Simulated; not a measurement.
# Zn4SeS3: a closer look at a trial structure

Aim: for this structure of Zn4SeS3, repeat the electronic structure at other levels of theory.

Method: DFT PBE, scalar-relativistic, plane waves, PAW, unless a step names another level.

1 further run of the same task is left out (set aside as unsound or not needed). Runs told in other sessions of the task aren't counted.

## (1) The system as given

It takes space group P-43m (No. 215, cubic). Conventional cell: a = 5.516 Å, b = 5.516 Å, c = 5.516 Å, α = 90.00°, β = 90.00°, γ = 90.00°. Zn (site symmetry 3m) is surrounded by 3 S at 2.37 Å and 1 Se at 2.45 Å. Se (site symmetry -43m) is surrounded by 4 Zn at 2.45 Å. Around S (site symmetry -42m) lie 4 Zn at 2.37 Å.

Coordinates:

```
Zn Se S
1.0
     5.51558    0.00000    0.00000
     0.00000    5.51558    0.00000
     0.00000    0.00000    5.51558
Zn Se S
4 1 3
Direct
  0.74361 0.74361 0.74361
  0.74361 0.25639 0.25639
  0.25639 0.74361 0.25639
  0.25639 0.25639 0.74361
  0.00000 0.00000 0.00000
  0.50000 0.50000 0.00000
  0.50000 0.00000 0.50000
  0.00000 0.50000 0.50000
```

It is the end of an earlier relaxation with the same method, from a generated guess; it is a trial structure. At a tolerance of 0.02 Å it has space group P-43m (No. 215); it has 20.97 Å³/atom, an uncorrected energy of -0.79 eV/atom over the elements and, on its mesh, gap 1.73 eV.

## (2) Level of theory: r2SCAN

input.yaml

```yaml
crystal:
  lattice:
    - [5.5155751, 0.0, 0.0]
    - [0.0, 5.5155751, 0.0]
    - [0.0, 0.0, 5.5155751]
  atoms:
    - { symbol: Zn, position: [0.743606, 0.743606, 0.743606] }
    - { symbol: Zn, position: [0.743606, 0.256394, 0.256394] }
    - { symbol: Zn, position: [0.256394, 0.743606, 0.256394] }
    - { symbol: Zn, position: [0.256394, 0.256394, 0.743606] }
    - { symbol: Se, position: [0.0, 0.0, 0.0] }
    - { symbol: S, position: [0.5, 0.5, 0.0] }
    - { symbol: S, position: [0.5, 0.0, 0.5] }
    - { symbol: S, position: [0.0, 0.5, 0.5] }
basis:
  ecutwfc: 500
kpoints:
  mp_grid: { grid: [6, 6, 6] }
  band_path:
    path:
      - [[0.0, 0.0, 0.0], [0.0, 0.5, 0.0], [0.5, 0.5, 0.0], [0.0, 0.0, 0.0], [0.5, 0.5, 0.5], [0.0, 0.5, 0.0]]
      - [[0.5, 0.5, 0.5], [0.5, 0.5, 0.0]]
    npoints: 14
hamiltonian:
  xc: r2scan
scf:
  occupations: { method: gaussian, width: 0.02 }
  n_extra_bands: 20
output:
  forces: true
  stress: true
  eigenvalues: true
  populations: true
  dos: { projected: true, de: 0.02, nscf_kmesh: { grid: [9, 9, 9] } }
  bader: true
  write_density: true
  write_potential: true
  elf: true
  volumetric_format: npy
```

Started as:

```console
$ dft run input.yaml --threads 4 --pin off --max-ram 8192MiB --backend cpu --events-out ev --progress --plain --runs-dir out
```

What it wrote:

```text
Warning: RAYON_NUM_THREADS=4 ignored (pool sized by the plan → 4); use --threads N
scf.n_extra_bands = 20 over 41 filled bands (N_el = 82.0): the run solves 61 bands
Engine: dft, aarch64-unknown-linux-gnu
Pseudopotentials: kind: paw
Pseudopotential: Zn, paw, valence charge 12, recommended cutoff 500 eV (meta_gga), Zn.paw
Pseudopotential: Se, paw, valence charge 16, recommended cutoff 500 eV (meta_gga), Se.paw
Pseudopotential: S, paw, valence charge 6, recommended cutoff 500 eV (meta_gga), S.paw
Functional definition: r2SCAN
  parameter k0 = 0.174
  parameter k1 = 0.065
  parameter a1 = 4.9479
  exchange = r2scan_x(k0 = k0, k1 = k1, a1 = a1)
  correlation = r2scan_c
Crystal: 8 atoms, lattice volume = 167.792 Å³
Basis set: ecut = 500 eV, 4337 PW (Γ), exchange–correlation on 180×180×180 points (64 copies of the dense FFT grid, shifted against one another)
Bands: 61, of which v1, the nominal top of the filled ones, is band 41 counted from 1 (40 counted from 0)
Symmetry: 24 space group operations
Space group: P-43m (ITA 215), of the structure as read, at distance tolerance 5.5e-5 Å
k-points: 20 of 216 (time reversal used)
Non-local potential: Zn, projectors of the file, l = 0: 2, l = 1: 2, l = 2: 3, l = 3: 1
Non-local potential: Se, projectors of the file, l = 0: 2, l = 1: 2, l = 2: 3, l = 3: 1
Non-local potential: S, projectors of the file, l = 0: 2, l = 1: 2, l = 2: 2
PAW form: soft (Blöchl's): semilocal exchange-correlation on the pseudo side does not see the compensation charge
PAW frozen core: Zn, regenerated for the run's functional (the file was generated under x = pbe(κ = 0.804, μ = 0.2195149727645171), c = pbe(β = 0.06672455060314922))
PAW frozen core: Se, regenerated for the run's functional (the file was generated under x = pbe(κ = 0.804, μ = 0.2195149727645171), c = pbe(β = 0.06672455060314922))
PAW frozen core: S, regenerated for the run's functional (the file was generated under x = pbe(κ = 0.804, μ = 0.2195149727645171), c = pbe(β = 0.06672455060314922))
PAW one-centre angular grid: Zn, 590 points (default); XC on 261 of its mesh's 2673 points in the sphere
PAW one-centre angular grid: Se, 590 points (default); XC on 160 Gauss nodes
PAW one-centre angular grid: S, 302 points (default); XC on 160 Gauss nodes
Initial density: superposition of atomic densities (neutral atoms: chi_scale 0, normalization atom), corrected by the library's trained network
Initial wavefunctions: pseudopotential atomic-orbital guess
Functional: x = r2scan, c = r2scan; τ floored in thin density (d = 2e-4 eV/Å³)
SCF iter   1: F=—  HF=-21505.767374 eV  |F-HF|=—  |Δ(HF+E_count)|=         —  Δρ=1.49e-2  dr2=1.84e-1  dr2_τ=2.27e-2  ethr=1.77e-3  ⟨swp⟩=6.9  Hψ=5801  notcnv=0  defer=86
preconditioner: auto → Resta (q_TF=auto, 2.421 Å⁻¹)  ε∞=4.2  [insulator: Δε(μ)=2.267 eV  Ē_g=13.703 eV  σ=0.020 eV  W_gap=1.00  n_scr=32 (ndim 8)  ℏωp=24.3 eV  f_vac=0.054  D(μ)=0.00/eV (n_scr^D=0)  ε∞_Penn≈4.2]
SCF iter   2: F=—  HF=-21505.757695 eV  |F-HF|=—  |Δ(HF+E_count)|=   9.68e-3  Δρ=2.19e-3  dr2=6.39e-3  dr2_τ=1.02e-3  ethr=2.24e-4  ⟨swp⟩=2.1  Hψ=2183  notcnv=0  defer=282
SCF iter   3: F=—  HF=-21505.751538 eV  |F-HF|=—  |Δ(HF+E_count)|=   6.16e-3  Δρ=3.10e-3  dr2=7.67e-3  dr2_τ=5.40e-5  ethr=7.80e-6  ⟨swp⟩=2.0  Hψ=1696  notcnv=0  defer=282
SCF iter   4: F=—  HF=-21505.751055 eV  |F-HF|=—  |Δ(HF+E_count)|=   4.84e-4  Δρ=7.05e-4  dr2=5.34e-4  dr2_τ=1.77e-5  ethr=7.80e-6  ⟨swp⟩=2.6  Hψ=1768  notcnv=0  defer=282
SCF iter   5: F=—  HF=-21505.751035 eV  |F-HF|=—  |Δ(HF+E_count)|=   1.96e-5  Δρ=1.56e-4  dr2=3.77e-5  dr2_τ=1.08e-6  ethr=6.51e-7  ⟨swp⟩=2.0  Hψ=1758  notcnv=0  defer=282
SCF iter   6: F=—  HF=-21505.751020 eV  |F-HF|=—  |Δ(HF+E_count)|=   1.48e-5  Δρ=5.72e-5  dr2=7.65e-6  dr2_τ=3.01e-7  ethr=4.59e-8  ⟨swp⟩=2.0  Hψ=1693  notcnv=0  defer=282
SCF iter   7: F=—  HF=-21505.751021 eV  |F-HF|=—  |Δ(HF+E_count)|=   4.60e-7  Δρ=2.00e-5  dr2=5.15e-7  dr2_τ=3.44e-9  ethr=9.33e-9  ⟨swp⟩=2.0  Hψ=1758  notcnv=0  defer=282
SCF iter   8: F=-21505.751021 eV  HF=-21505.751021 eV  |F-HF|=7.75e-9  |Δ(HF+E_count)|=   3.70e-7  Δρ=6.08e-6  dr2=4.74e-8  dr2_τ=7.37e-10  ethr=1.22e-10  ⟨swp⟩=16.9  Hψ=10226  notcnv=0
SCF 1 converged in 8 iterations: F = -21505.751021 eV  dr2 = 4.74e-8
NSCF: frozen V_eff on 86 k-points
NSCF: frozen V_eff on 35 k-points
SCF converged after 8 iterations
Free energy (F): -21505.751021 eV
Harris-Foulkes:  -21505.751021 eV  (|F-HF|=7.75e-9)
Internal energy: -21505.751021 eV  (E = F + TS)
E sigma→0 (E₀):  -21505.751021 eV
Fermi energy:    6.616952 eV
--- Per-component energies (eV) ---
  E_band       = -428.944130
  E_kinetic    = 958.881201
  E_local      = -10871.360430  (includes V_loc(G=0)·N_el)
  E_nonlocal   = 1963.778671
  E_hartree    = 4772.916174
  E_xc         = -867.632996
  E_vxc        = -601.230657  (∫ρ·V_xc dr)
  E_paw        = -11156.683714  (= ΣΔE_a)
  E_vpaw       = -1454.819415  (= ΣTr[D̂ρ^β])
  E_aug_tail   = -0.000387  (compensation charges beyond the density's cutoff)
  E_vtau       = 29.964868  (kinetic-family band-sum trace: ∫τ·v_τ [+ j·A + Jᵃ·Aᵃ] dr)
  E_ewald      = -6302.824994
  E_core_change = -2.824545  (= ΣΔE_core)
  E_smearing   = -0.000000  (= −TS)
  E_closure    = 0.000000  (closes the sum)
  Σ components = -21505.751021   (vs F -21505.751021, Δ=0.00e0)
--- Forces (eV/Å), atoms counted from 1 ---
  atom   1  Zn     0.00985790     0.00985790     0.00985790
  atom   2  Zn     0.00985790    -0.00985790    -0.00985790
  atom   3  Zn    -0.00985790     0.00985790    -0.00985790
  atom   4  Zn    -0.00985790    -0.00985790     0.00985790
  atom   5  Se     0.00000000    -0.00000000     0.00000000
  atom   6  S      0.00000000    -0.00000000     0.00000000
  atom   7  S      0.00000000    -0.00000000     0.00000000
  atom   8  S      0.00000000    -0.00000000     0.00000000
  max |Σ_I F_I| component: 8.73e-17 eV/Å
--- Stress (GPa, compression-positive) ---
       -2.206666       0.000000       0.000000
       -0.000000      -2.206666      -0.000000
        0.000000      -0.000000      -2.206666
  P = ⅓ Tr σ = -2.2067 GPa (-22.067 kbar)
--- Band table (eV; the first three rows and the last of 20) ---
  k-point 0: bands = ["-41.7355", "-41.7355", "-41.7355", "-41.7295", "-41.7295", "-8.0517", "-6.9255", "-6.9255", "-6.8121", "-1.0052", "-1.0052", "-1.0052", "-0.9661", "-0.9661", "-0.9661", "-0.6948", "-0.6948", "-0.6948", "-0.6707", "-0.6707", "-0.6707", "-0.5311", "-0.5311", "-0.4651", "-0.4651", "-0.4651", "-0.3579", "-0.3129", "-0.3129", "0.8914", "0.8914", "0.8914", "3.1779", "3.1779", "3.1779", "3.3641", "3.3641", "3.3641", "5.4817", "5.4817", "5.4817", "7.7520", "8.9415", "9.2533", "9.2533", "9.7728", "9.7728", "9.7728", "12.2222", "12.2222", "12.2222", "16.7668", "16.7668", "16.7668", "17.2997", "17.5007", "17.5007", "17.6273", "17.6273", "17.6273", "18.2586"]
  k-point 1: bands = ["-41.7355", "-41.7355", "-41.7355", "-41.7295", "-41.7295", "-7.9851", "-6.9973", "-6.9241", "-6.8305", "-1.0104", "-0.9875", "-0.9875", "-0.9753", "-0.9401", "-0.9401", "-0.7136", "-0.7136", "-0.7118", "-0.6854", "-0.6685", "-0.6685", "-0.5377", "-0.5268", "-0.4752", "-0.4752", "-0.4693", "-0.4270", "-0.2975", "-0.2771", "0.8985", "0.8985", "1.2092", "3.0635", "3.1048", "3.1048", "3.2194", "3.4201", "3.4201", "4.9069", "5.2940", "5.2940", "8.3667", "9.2320", "9.5439", "9.6380", "9.9107", "10.1463", "10.1463", "11.8491", "12.5165", "12.5165", "16.0618", "16.0618", "16.0697", "16.5147", "16.5529", "17.0840", "17.0840", "17.1762", "17.5927", "17.9276"]
  k-point 2: bands = ["-41.7355", "-41.7355", "-41.7355", "-41.7295", "-41.7295", "-7.7967", "-7.2235", "-6.9215", "-6.8392", "-1.0208", "-0.9986", "-0.9403", "-0.9403", "-0.8876", "-0.8876", "-0.7787", "-0.7787", "-0.7391", "-0.7097", "-0.6330", "-0.6330", "-0.5573", "-0.5270", "-0.5153", "-0.5089", "-0.5089", "-0.4808", "-0.2197", "-0.2084", "0.9154", "0.9154", "1.9250", "2.8484", "2.8634", "2.8634", "2.9541", "3.7304", "3.7304", "3.9051", "4.8390", "4.8390", "9.3869", "9.7409", "10.1178", "10.6183", "10.6684", "11.0656", "11.0656", "11.0889", "13.2996", "13.2996", "14.5822", "14.7565", "14.7883", "14.7883", "15.2133", "15.4845", "15.7546", "15.7546", "17.8274", "18.2701"]
  k-point 19: bands = ["-41.7355", "-41.7355", "-41.7355", "-41.7295", "-41.7295", "-7.2108", "-7.2108", "-7.2108", "-7.0921", "-0.9240", "-0.9240", "-0.8922", "-0.8922", "-0.8922", "-0.8665", "-0.8665", "-0.8665", "-0.5069", "-0.5069", "-0.5069", "-0.5053", "-0.5053", "-0.5053", "-0.5011", "-0.5011", "-0.3835", "-0.3348", "-0.3348", "-0.3348", "0.0626", "0.3188", "0.3188", "0.3188", "4.3663", "4.3663", "4.4835", "4.4835", "4.4835", "4.8914", "4.8914", "4.8914", "8.9467", "8.9467", "8.9467", "9.2232", "12.6125", "12.6125", "12.6125", "12.6612", "12.6612", "12.6612", "12.9450", "12.9450", "14.0867", "14.8843", "14.8843", "14.8843", "17.5868", "17.9038", "17.9038", "17.9038"]
--- Löwdin populations: 8 sites ---
  site symbol       q [e]
     0     Zn     10.7083
     1     Zn     10.7083
     2     Zn     10.7083
     3     Zn     10.7083
     4     Se     17.0967
     5      S      7.1083
     6      S      7.1083
     7      S      7.1083
  spilling = 0.009089 (of n_electrons = 82.000000)
--- Bader charges: 8 sites ---
  site symbol  charge [e]  shift [e]
     0     Zn      0.9350     0.0026
     1     Zn      0.9350     0.0026
     2     Zn      0.9350     0.0026
     3     Zn      0.9350     0.0026
     4     Se     -0.8424     0.0011
     5      S     -0.9659     0.0031
     6      S     -0.9659     0.0031
     7      S     -0.9659     0.0031
  estimated error of the sums over rays = 3.4e-4 e
```

It took 75 s on 4 threads of Arm Neoverse V2, shared host; peak memory 1.3 GiB.

By site:

```csv
atom,Löwdin electrons,Bader charge (e),Bader volume (Å³)
Zn1,10.71,+0.94,13.9
Zn2,10.71,+0.94,13.9
Zn3,10.71,+0.94,13.9
Zn4,10.71,+0.94,13.9
Se5,17.10,-0.84,30.5
S6,7.11,-0.97,27.3
S7,7.11,-0.97,27.3
S8,7.11,-0.97,27.3
```

The Löwdin counts miss 0.75 of the 82 electrons, which the atomic orbitals do not span, so they are no charges.

From bands.tsv, the levels nearest the gap at the path's corners, in eV from the valence-band top:

```
point  band 38  band 39  band 40  band 41  band 42  band 43  band 44  band 45
    Γ    -2.12     0.00     0.00     0.00     2.27     3.46     3.77     3.77
    X    -1.40    -1.40    -1.05    -1.05     4.56     4.67     4.87     4.94
    M    -1.16    -1.02    -0.73    -0.73     4.96     4.96     5.18     5.20
    Γ    -2.12     0.00     0.00     0.00     2.27     3.46     3.77     3.77
    R    -1.00    -0.59    -0.59    -0.59     3.46     3.46     3.46     3.74
    X    -1.40    -1.40    -1.05    -1.05     4.56     4.67     4.87     4.94
    R    -1.00    -0.59    -0.59    -0.59     3.46     3.46     3.46     3.74
    M    -1.16    -1.02    -0.73    -0.73     4.96     4.96     5.18     5.20
```

Highest filled and lowest empty level along the path:

```
distance (1/Å)  highest filled (eV)  lowest empty (eV)
          0.00                 0.00               2.27
          0.16                -0.14               2.75
          0.33                -0.50               3.63
          0.49                -0.93               4.36
          0.65                -1.02               4.60
          0.81                -0.83               4.84
          0.98                -0.71               4.97
          1.14                -0.73               4.96
          1.37                -0.42               4.52
          1.60                -0.14               3.59
          1.83                -0.01               2.52
          2.09                -0.05               2.62
          2.37                -0.35               3.59
          2.65                -0.63               3.62
          2.93                -0.59               3.46
          3.16                -0.69               3.78
          3.39                -0.89               4.35
          3.62                -1.03               4.58
          3.78                -0.60               3.48
          3.94                -0.67               3.89
          4.10                -0.71               4.53
          4.27                -0.73               4.94
```

Counts of states by energy window (eV from the valence-band top), total and by projection:

| from | to | total | Zn 4s | Zn 3d | Se 4p | S 3p |
| --- | --- | --- | --- | --- | --- | --- |
| -6 | -5 | 11.54 | 0.13 | 11.00 | 0.06 | 0.20 |
| -5 | -4 | 5.05 | 1.19 | 0.63 | 0.69 | 2.33 |
| -4 | -3 | 2.11 | 0.28 | 0.32 | 0.23 | 1.10 |
| -3 | -2 | 5.92 | 0.17 | 0.48 | 1.01 | 3.97 |
| -2 | -1 | 7.02 | 0.09 | 0.52 | 1.39 | 4.72 |
| -1 | 0 | 3.71 | 0.02 | 0.28 | 1.45 | 1.84 |
| 0 | 1 | 0.00 | 0.00 | 0.00 | 0.00 | 0.00 |
| 1 | 2 | 0.00 | 0.00 | 0.00 | 0.00 | 0.00 |
| 2 | 3 | 0.05 | 0.03 | 0.00 | 0.00 | 0.00 |
| 3 | 4 | 1.04 | 0.46 | 0.00 | 0.04 | 0.12 |
| 4 | 5 | 5.67 | 1.95 | 0.02 | 0.22 | 0.72 |
| 5 | 6 | 3.80 | 1.03 | 0.01 | 0.17 | 0.45 |
| 6 | 7 | 5.14 | 0.63 | 0.01 | 0.11 | 0.33 |
| 7 | 8 | 6.01 | 0.14 | 0.01 | 0.06 | 0.13 |

A further 47 or so states lie below the table's range.

Density in a lattice plane of the grid's cell (edges 5.52 and 5.52 Å, at 0.000 of the third edge), which holds Se and S.

Values in e/Å³, 12 rows by 12 columns:
```
 8.93  2.60  0.54  0.16  0.05  0.02  0.02  0.02  0.05  0.16  0.54  2.60
 0.74  0.54  0.27  0.12  0.06  0.05  0.05  0.05  0.06  0.12  0.27  0.54
 0.19  0.16  0.12  0.10  0.11  0.14  0.16  0.14  0.11  0.10  0.12  0.16
 0.06  0.05  0.06  0.11  0.25  0.50  0.66  0.50  0.25  0.11  0.06  0.05
 0.02  0.02  0.05  0.14  0.50  1.05  0.97  1.05  0.50  0.14  0.05  0.02
 0.01  0.02  0.05  0.16  0.66  0.97 -0.05  0.97  0.66  0.16  0.05  0.02
 0.02  0.02  0.05  0.14  0.50  1.05  0.97  1.05  0.50  0.14  0.05  0.02
 0.06  0.05  0.06  0.11  0.25  0.50  0.66  0.50  0.25  0.11  0.06  0.05
 0.19  0.16  0.12  0.10  0.11  0.14  0.16  0.14  0.11  0.10  0.12  0.16
 0.74  0.54  0.27  0.12  0.06  0.05  0.05  0.05  0.06  0.12  0.27  0.54
 8.93  2.60  0.54  0.16  0.05  0.02  0.02  0.02  0.05  0.16  0.54  2.60
45.34  8.93  0.74  0.19  0.06  0.02  0.01  0.02  0.06  0.19  0.74  8.93
```
Columns run along the first of these edges and rows up along the second, over one cell in 12 and 12 even steps from the bottom left corner. Atoms in the plane (fractional): Se at (0.00, 0.00), S at (0.50, 0.50).

ELF in the same plane.

Ten even steps from ' ' (0.01) to '@' (0.85):
```
::==##%%@@%%**==..              ..==**%%@@%%##==
####%%@@%%##++--..              ..--++##%%@@%%##
@@@@@@%%%%**--....              ....--**%%%%@@@@
%%%%%%##++--::......::::::::::......::--++##%%%%
####**==--......::--++******++--::......--==**##
----::::......::==##%%%%@@%%%%##==::......::::--
....      ..::++##@@@@@@@@@@@@@@##++::..      ..
          ::==##@@@@@@%%%%%%@@@@@@##==::        
        ..--**%%@@@@##--..--##@@@@%%**--..      
        ..--**%%@@@@++      ++@@@@%%**--..      
        ..--**%%@@@@##--..--##@@@@%%**--..      
          ::==##@@@@@@%%%%%%@@@@@@##==::        
....      ..::++##@@@@@@@@@@@@@@##++::..      ..
----::::......::==##%%%%@@%%%%##==::......::::--
####**==--......::--++******++--::......--==**##
%%%%%%##++--::......::::::::::......::--++##%%%%
@@@@@@%%%%**--....              ....--**%%%%@@@@
####%%@@%%##++--..              ..--++##%%@@%%##
::==##%%@@%%**==..              ..==**%%@@%%##==
  ::++%%@@%%##==..              ..==##%%@@%%++::
```
Columns run along the first of these edges and rows up along the second, over one cell in 24 and 20 even steps from the bottom left corner. Atoms in the plane (fractional): Se at (0.00, 0.00), S at (0.50, 0.50).

Both are smooth fields of the valence electrons: close to the nuclei they are not physical.

The highest ELF values outside the cores: 0.90 on the S–Zn line, 0.8 Å from S; 0.83 on the Se–Zn line, 0.9 Å from Se.

(Part 1 of 3 ends here.)
